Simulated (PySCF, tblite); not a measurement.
# C7H11BGeO: geometry, infrared bands and NMR shifts

Wanted: the infrared bands and NMR shifts of C7H11BGeO (`C[O][GeH2][BH]c1ccccc1`), by calculation.

The runs use tblite 0.8.0 and PySCF 2.14.0, with density-fitted response routines of our own; the level of theory stands in each step. All values are computed, except where a source is named. Atoms count from 0, in the outputs and in this text.

## Step 1: The molecule as given

21 atoms, charge 0, multiplicity 1; geometry from: force field or distance geometry start.

Bonds of the start (Å): C0–O1 1.41, O1–Ge2 1.77, Ge2–B3 2.02, B3–C4 1.55, C4–C5 1.38, C5–C6 1.39, C6–C7 1.37, C7–C8 1.40, C8–C9 1.38, C9–C4 1.38, C0–H10 1.11, C0–H11 1.10, C0–H12 1.10, Ge2–H13 1.54, Ge2–H14 1.58, B3–H15 1.20, C5–H16 1.10, C6–H17 1.07, C7–H18 1.09, C8–H19 1.08, C9–H20 1.08.

## Step 2: Relaxing the molecule with GFN2-xTB

Job settings and geometry (Å):

```
{"job": {"kind": "relax", "xc": "GFN2-xTB", "basis": "xTB"}, "charge": 0, "multiplicity": 1}
C      4.051300     0.705800     0.274900
O      2.945300     0.319200     1.054100
Ge     1.939300    -0.706100     0.012300
B      0.225600    -1.233000     0.939400
C     -1.095200    -0.572200     0.472200
C     -1.024500     0.696600    -0.076900
C     -2.155400     1.358000    -0.529100
C     -3.387400     0.756100    -0.439700
C     -3.460600    -0.534500     0.103000
C     -2.333000    -1.180300     0.553100
H      4.575200     1.565800     0.737700
H      3.633900     0.956900    -0.716500
H      4.732700    -0.153800     0.186500
H      2.706300    -1.913900    -0.558500
H      1.521100     0.213000    -1.204300
H      0.257200    -1.776700     2.012600
H     -0.027300     1.158200    -0.125100
H     -2.006700     2.333800    -0.930300
H     -4.291100     1.255000    -0.786000
H     -4.406800    -1.055100     0.198000
H     -2.408900    -2.175800     0.976900
```

Launch:

```console
$ OMP_NUM_THREADS=1 python probes_run.py task.json out
```

One launch serves the whole session: the jobs run in the order shown.

Standard output:

```text
step      E/eV     max force
  0    -755.67421    1.825
  1    -755.80912    1.209
  2    -755.91977    0.698
  3    -755.97990    0.770
  4    -756.04257    0.751
  5    -756.07672    0.567
  6    -756.10192    0.327
  7    -756.11833    0.367
  8    -756.13374    0.321
  9    -756.14642    0.274
 10    -756.15503    0.182
 11    -756.16200    0.205
 12    -756.17040    0.248
 13    -756.18097    0.267
 14    -756.19193    0.263
 15    -756.20099    0.181
 16    -756.20774    0.161
 17    -756.21350    0.174
 18    -756.21884    0.133
 19    -756.22296    0.119
 20    -756.22613    0.125
 21    -756.22925    0.135
 22    -756.23273    0.141
 23    -756.23635    0.165
 24    -756.23939    0.126
 25    -756.24145    0.107
 26    -756.24283    0.113
 27    -756.24392    0.088
 28    -756.24496    0.079
 29    -756.24611    0.084
 30    -756.24731    0.099
 31    -756.24851    0.092
 32    -756.24977    0.080
 33    -756.25105    0.067
 34    -756.25223    0.066
 35    -756.25322    0.065
 36    -756.25416    0.074
 37    -756.25524    0.079
 38    -756.25641    0.090
 39    -756.25734    0.071
 40    -756.25800    0.061
 41    -756.25866    0.075
 42    -756.25963    0.088
 43    -756.26095    0.105
 44    -756.26224    0.090
 45    -756.26304    0.051
 46    -756.26350    0.045
 47    -756.26388    0.048
 48    -756.26428    0.047
 49    -756.26477    0.061
 50    -756.26540    0.074
 51    -756.26622    0.073
 52    -756.26721    0.083
 53    -756.26816    0.073
 54    -756.26898    0.063
 55    -756.26987    0.068
 56    -756.27100    0.089
 57    -756.27239    0.115
 58    -756.27383    0.110
 59    -756.27512    0.076
 60    -756.27628    0.069
 61    -756.27750    0.114
 62    -756.27899    0.154
 63    -756.28053    0.146
 64    -756.28174    0.100
 65    -756.28292    0.070
 66    -756.28399    0.085
 67    -756.28530    0.095
 68    -756.28660    0.105
 69    -756.28801    0.090
 70    -756.28893    0.079
 71    -756.28960    0.064
 72    -756.29018    0.054
 73    -756.29065    0.047
 74    -756.29104    0.041
 75    -756.29143    0.053
 76    -756.29183    0.063
 77    -756.29226    0.057
 78    -756.29266    0.054
 79    -756.29301    0.058
 80    -756.29337    0.055
 81    -756.29380    0.055
 82    -756.29442    0.064
 83    -756.29525    0.073
 84    -756.29635    0.083
 85    -756.29763    0.079
 86    -756.29951    0.099
 87    -756.30141    0.097
 88    -756.30342    0.096
 89    -756.30488    0.109
 90    -756.30640    0.102
 91    -756.30762    0.070
 92    -756.30841    0.052
 93    -756.30891    0.055
 94    -756.30952    0.050
 95    -756.30996    0.049
 96    -756.31036    0.041
 97    -756.31072    0.039
 98    -756.31108    0.052
 99    -756.31139    0.040
100    -756.31165    0.032
101    -756.31186    0.030
102    -756.31209    0.031
103    -756.31234    0.033
104    -756.31260    0.037
105    -756.31281    0.032
106    -756.31296    0.023
107    -756.31305    0.020
108    -756.31312    0.019
109    -756.31316    0.018
110    -756.31321    0.017
111    -756.31325    0.014
112    -756.31329    0.014
113    -756.31332    0.015
114    -756.31337    0.021
115    -756.31344    0.022
116    -756.31355    0.022
117    -756.31368    0.021
118    -756.31379    0.021
119    -756.31388    0.025
120    -756.31396    0.026
121    -756.31406    0.024
122    -756.31418    0.019
123    -756.31427    0.016
124    -756.31431    0.011
125    -756.31434    0.009
```

Step by step: (not every step is listed)

```tsv
step	energy from step 0 (eV)	largest force (eV/Å)
0	0.0000	1.8254
1	-0.1349	1.2095
2	-0.2456	0.6980
3	-0.3057	0.7698
4	-0.3684	0.7510
5	-0.4025	0.5672
6	-0.4277	0.3273
7	-0.4441	0.3674
8	-0.4595	0.3214
19	-0.5487	0.1187
30	-0.5731	0.0994
41	-0.5844	0.0750
52	-0.5930	0.0825
63	-0.6063	0.1461
74	-0.6168	0.0415
85	-0.6234	0.0788
96	-0.6361	0.0414
107	-0.6388	0.0197
118	-0.6396	0.0212
120	-0.6397	0.0262
121	-0.6399	0.0241
122	-0.6400	0.0186
123	-0.6401	0.0157
124	-0.6401	0.0115
125	-0.6401	0.0092
```

Close pairs (by a distance rule), those that changed most:

```tsv
bond	before (Å)	after (Å)	change (Å)
Ge2–H14	1.581	1.534	-0.047
B3–H15	1.203	1.170	-0.033
C4–C9	1.381	1.406	+0.024
C4–C5	1.384	1.404	+0.020
O1–Ge2	1.774	1.794	+0.019
C5–H16	1.100	1.083	-0.017
C0–H10	1.108	1.092	-0.016
C7–C8	1.402	1.387	-0.015
```

The end geometry stands in the next job.

## Step 3: Vibrational analysis with GFN2-xTB

Job settings and geometry (Å):

```
{"job": {"kind": "ir", "xc": "GFN2-xTB", "basis": "xTB"}, "charge": 0, "multiplicity": 1}
C      3.890586     0.858614     0.649977
O      2.621380     0.269180     0.772758
Ge     1.989264    -0.933037    -0.398588
B      0.218893    -1.448101     0.434017
C     -1.061011    -0.627166     0.218013
C     -1.070407     0.537009    -0.566733
C     -2.220373     1.278661    -0.751364
C     -3.406730     0.875592    -0.157270
C     -3.432809    -0.270117     0.623426
C     -2.279261    -1.006071     0.807876
H      4.024277     1.528725     1.501918
H      3.977278     1.436715    -0.274603
H      4.686025     0.108087     0.660256
H      3.111499    -1.962411    -0.537123
H      2.086513    -0.233078    -1.760580
H      0.176414    -2.394164     1.121365
H     -0.146238     0.856310    -1.032154
H     -2.199720     2.171677    -1.359275
H     -4.309181     1.451562    -0.302710
H     -4.356953    -0.583912     1.086947
H     -2.308366    -1.897133     1.418079
```

Standard output:

```text
mode    cm-1     km/mol
  1      14.4      0.23
  2      31.3      0.00
  3      82.7      3.10
  4      95.8      1.09
  5     109.1      1.63
  6     119.9      0.28
  7     165.4      1.13
  8     216.8      2.78
  9     257.3      6.51
 10     357.0      0.77
 11     393.6     62.35
 12     405.9      0.50
 13     461.4    139.11
 14     535.1      7.86
 15     579.9      3.73
 16     606.0     19.32
 17     626.0     42.78
 18     630.6      7.84
 19     669.4     37.00
 20     707.3    202.94
 21     742.8     13.57
 22     819.2      3.14
 23     868.9      2.03
 24     900.0    392.77
 25     908.7     20.83
 26     929.1      0.88
 27     935.5      0.17
 28     974.9      1.89
 29    1024.5     16.33
 30    1055.9    146.95
 31    1084.6      0.23
 32    1123.0      1.24
 33    1135.8      3.68
 34    1143.2     25.18
 35    1181.7      0.15
 36    1202.0     19.02
 37    1229.1    111.60
 38    1278.9      1.87
 39    1314.2      2.72
 40    1414.5      6.59
 41    1417.7      4.73
 42    1458.4     29.00
 43    1483.6      4.23
 44    1493.8      1.04
 45    1559.1      2.99
 46    1588.6     55.99
 47    1760.8    468.57
 48    1819.4    732.44
 49    2642.1    114.59
 50    2918.3     52.80
 51    2934.2     50.04
 52    2964.6     51.15
 53    3042.3     22.35
 54    3071.5      0.58
 55    3076.3     14.65
 56    3083.4     81.16
 57    3090.1     50.08
```

The strongest bands and the atoms that carry them (share of the mass-weighted mode):

```tsv
cm⁻¹	km/mol	atoms
461	139.1	O1 62 %, Ge2 22 %
707	202.9	H13 44 %, H14 35 %
900	392.8	H14 46 %, H13 44 %
1056	146.9	O1 48 %, C0 47 %
1229	111.6	C4 42 %, B3 22 %, H17 10 %
1761	468.6	H14 81 %, H13 17 %
1819	732.4	H13 82 %, H14 17 %
2642	114.6	H15 92 %
```

## Step 4: NMR shieldings: PBE0/pcSseg-1

Same as in step 3 but for these lines:

```diff
@@ -1,2 +1,2 @@
-{"job": {"kind": "ir", "xc": "GFN2-xTB", "basis": "xTB"}, "charge": 0, "multiplicity": 1}
+{"job": {"kind": "nmr", "xc": "PBE0", "basis": "pcSseg-1"}, "charge": 0, "multiplicity": 1}
 C      3.890586     0.858614     0.649977
```

With the program's defaults for keys left out, this is: GIAO PBE0/pcSseg-1 NMR shielding, non-relativistic, gas phase.

Standard output:

```text
coarse grid: 81232 points
cycle   1  E = -2449.3009070474  dE =  7.741e-01  |g| = 1.114e+00  |ddm| = 4.402e+00
cycle   2  E = -2449.0155522352  dE =  2.854e-01  |g| = 1.620e+00  |ddm| = 2.039e+00
cycle   3  E = -2449.4335876797  dE = -4.180e-01  |g| = 3.020e-01  |ddm| = 1.554e+00
cycle   4  E = -2449.4493812050  dE = -1.579e-02  |g| = 7.678e-02  |ddm| = 2.387e-01
cycle   5  E = -2449.4500535825  dE = -6.724e-04  |g| = 1.398e-02  |ddm| = 6.792e-02
cycle   6  E = -2449.4500907030  dE = -3.712e-05  |g| = 4.096e-03  |ddm| = 1.700e-02
cycle   7  E = -2449.4500950715  dE = -4.369e-06  |g| = 9.074e-04  |ddm| = 4.521e-03
final grid: 173008 points
cycle   8  E = -2449.4501565010  dE =  1.060e-07  |g| = 1.263e-03  |ddm| = 3.362e-03
cycle   9  E = -2449.4501558530  dE =  6.480e-07  |g| = 1.993e-03  |ddm| = 2.925e-03
cycle  10  E = -2449.4501568989  dE = -1.046e-06  |g| = 2.142e-04  |ddm| = 1.938e-03
cycle  11  E = -2449.4501569100  dE = -1.114e-08  |g| = 2.110e-05  |ddm| = 1.993e-04
cycle  12  E = -2449.4501569102  dE = -1.260e-10  |g| = 8.510e-06  |ddm| = 2.785e-05
converged SCF energy = -2449.4501569102

GIAO shielding tensors (ppm)
atom      isotropic    diamagn.    paramagn.     s11        s22        s33       span
  0 C      126.461     238.588    -112.127     95.407     98.594    185.381     89.974
  1 O      362.082     405.321     -43.239    318.523    370.871    396.852     78.328
  2 Ge    1415.799    2758.154   -1342.355   1281.156   1343.304   1622.938    341.782
  3 B       16.012     192.299    -176.287    -53.226    -17.886    119.146    172.372
  4 C       37.350     255.997    -218.647    -45.333    -43.428    200.813    246.146
  5 C       35.127     255.694    -220.567    -71.179      9.659    166.901    238.080
  6 C       53.579     253.174    -199.595    -57.437     41.026    177.149    234.586
  7 C       43.627     255.184    -211.557    -70.321     22.784    178.419    248.740
  8 C       53.516     253.932    -200.416    -57.123     40.821    176.850    233.973
  9 C       36.268     251.027    -214.759    -66.392     13.337    161.857    228.249
 10 H       27.659      27.723      -0.064     23.368     24.659     34.949     11.581
 11 H       28.070      28.334      -0.264     23.729     25.516     34.966     11.237
 12 H       28.138      26.411       1.727     23.852     25.451     35.112     11.261
 13 H       26.482      29.724      -3.241     20.943     21.610     36.894     15.950
 14 H       26.241      31.173      -4.933     20.735     22.170     35.817     15.082
 15 H       23.059      31.300      -8.241     16.320     24.311     28.546     12.226
 16 H       22.849      35.723     -12.874     18.026     20.885     29.636     11.610
 17 H       23.793      31.529      -7.736     20.230     23.751     27.397      7.168
 18 H       23.683      28.624      -4.941     20.571     23.632     26.847      6.277
 19 H       23.849      28.515      -4.665     20.439     24.250     26.859      6.420
 20 H       23.400      31.642      -8.241     19.777     22.907     27.517      7.740
```

It took 2.3 min on 1 thread of Arm Neoverse N1, shared host; peak memory 1.1 GiB.

The references, computed at this level on geometries of the same kind, shield at (ppm): 1H TMS 31.72, 13C TMS 186.9, 17O H2O 336.1, 11B BF3·OEt2 100.1, 73Ge GeMe4 1331. Their shielding less the atom's gives the shift. The references are single molecules in the gas phase, so shifts against H2O, NH3, PH3, H3PO4 or CFCl3 are not on the usual liquid scales and can be off by tens of ppm. Atoms listed in one row are averaged.

```tsv
atoms	environment	σ (ppm)	δ (ppm)
C5, C9	aromatic CH	35.7	151.2
C4	substituted aromatic carbon	37.4	149.6
C7	aromatic CH	43.6	143.3
C6, C8	aromatic CH	53.5	133.4
C0	methyl carbon bonded to O	126.5	60.5
H15	hydrogen on a boron bonded to C, Ge	23.06	8.66
H16, H20	hydrogen on an aromatic CH	23.12	8.59
H18	hydrogen on an aromatic CH	23.68	8.03
H17, H19	hydrogen on an aromatic CH	23.82	7.90
H13, H14	hydrogen on a germanium bonded to B, O	26.36	5.36
H10, H11, H12	hydrogen on a methyl carbon bonded to O	27.96	3.76
O1	oxygen bonded to C, Ge	362.1	-26.0
Ge2	germanium bonded to B, O, 2 H	1416	-85
B3	boron bonded to C, Ge, H	16.0	84.1
```

Charges from the same density, by scheme (e):

```tsv
atoms	Mulliken	IAO	Hirshfeld	ESP fit
C0	0.00	-0.19	-0.05	-0.18
O1	-0.74	-0.62	-0.26	-0.37
Ge2	0.39	0.70	0.32	0.43
B3	0.32	-0.09	0.09	0.03
C4	-0.34	-0.13	-0.08	0.14
C5, C9	-0.08	-0.10	-0.02	-0.23
C6, C8	-0.05	-0.16	-0.05	-0.08
C7	-0.07	-0.12	-0.02	-0.15
```

Mayer bond orders: C0–O1 0.93, O1–Ge2 0.78, Ge2–B3 0.94, B3–C4 1.03, C4–C5 1.38, C5–C6 1.46, C6–C7 1.41, C7–C8 1.41, C8–C9 1.46, C9–C4 1.37.

Ring of atoms C4, C5, C6, C7, C8, C9: NICS(0) -7.0, NICS(1) -10.8, NICS(1)zz -27.3 ppm (means of both faces).

## Step 5: Results

| quantity | value |
| --- | --- |
| strongest single infrared mode (GFN2-xTB) | 1819 cm⁻¹, 732 km/mol |
| zero-point energy (GFN2-xTB) | 96.8 kcal/mol |
| 13C shifts against TMS (PBE0/pcSseg-1, means over atoms taken as alike) | 151.2, 149.6, 143.3, 133.4, 60.5 ppm |
| 1H shifts against TMS (PBE0/pcSseg-1, means over atoms taken as alike) | 8.66, 8.59, 8.03, 7.90, 5.36, 3.76 ppm |
| 17O shifts against H2O (PBE0/pcSseg-1) | -26.0 ppm |
| 73Ge shifts against GeMe4 (PBE0/pcSseg-1) | -85 ppm |
| 11B shifts against BF3·OEt2 (PBE0/pcSseg-1) | 84.1 ppm |

The optimisation took 125 steps and gained 0.640 eV; among the close pairs (by a distance rule), Ge2–H14 changed most, from 1.581 to 1.534 Å. All 57 modes are real, so the xTB geometry is a minimum. The strongest single mode, at 1819 cm⁻¹, moves mainly H13. Unscaled tight-binding wavenumbers are off by several per cent, some by more. Its intensities can rank the bands wrongly. At PBE0/pcSseg-1: Shielding is most anisotropic at Ge2 (span 342 ppm, paramagnetic term -1342 ppm). NICS(1)zz of -27 ppm above the planar ring from C4 marks a diatropic (aromatic) ring current. Spin-orbit coupling is left out, which matters for shieldings and couplings at and beside the heavy atoms.
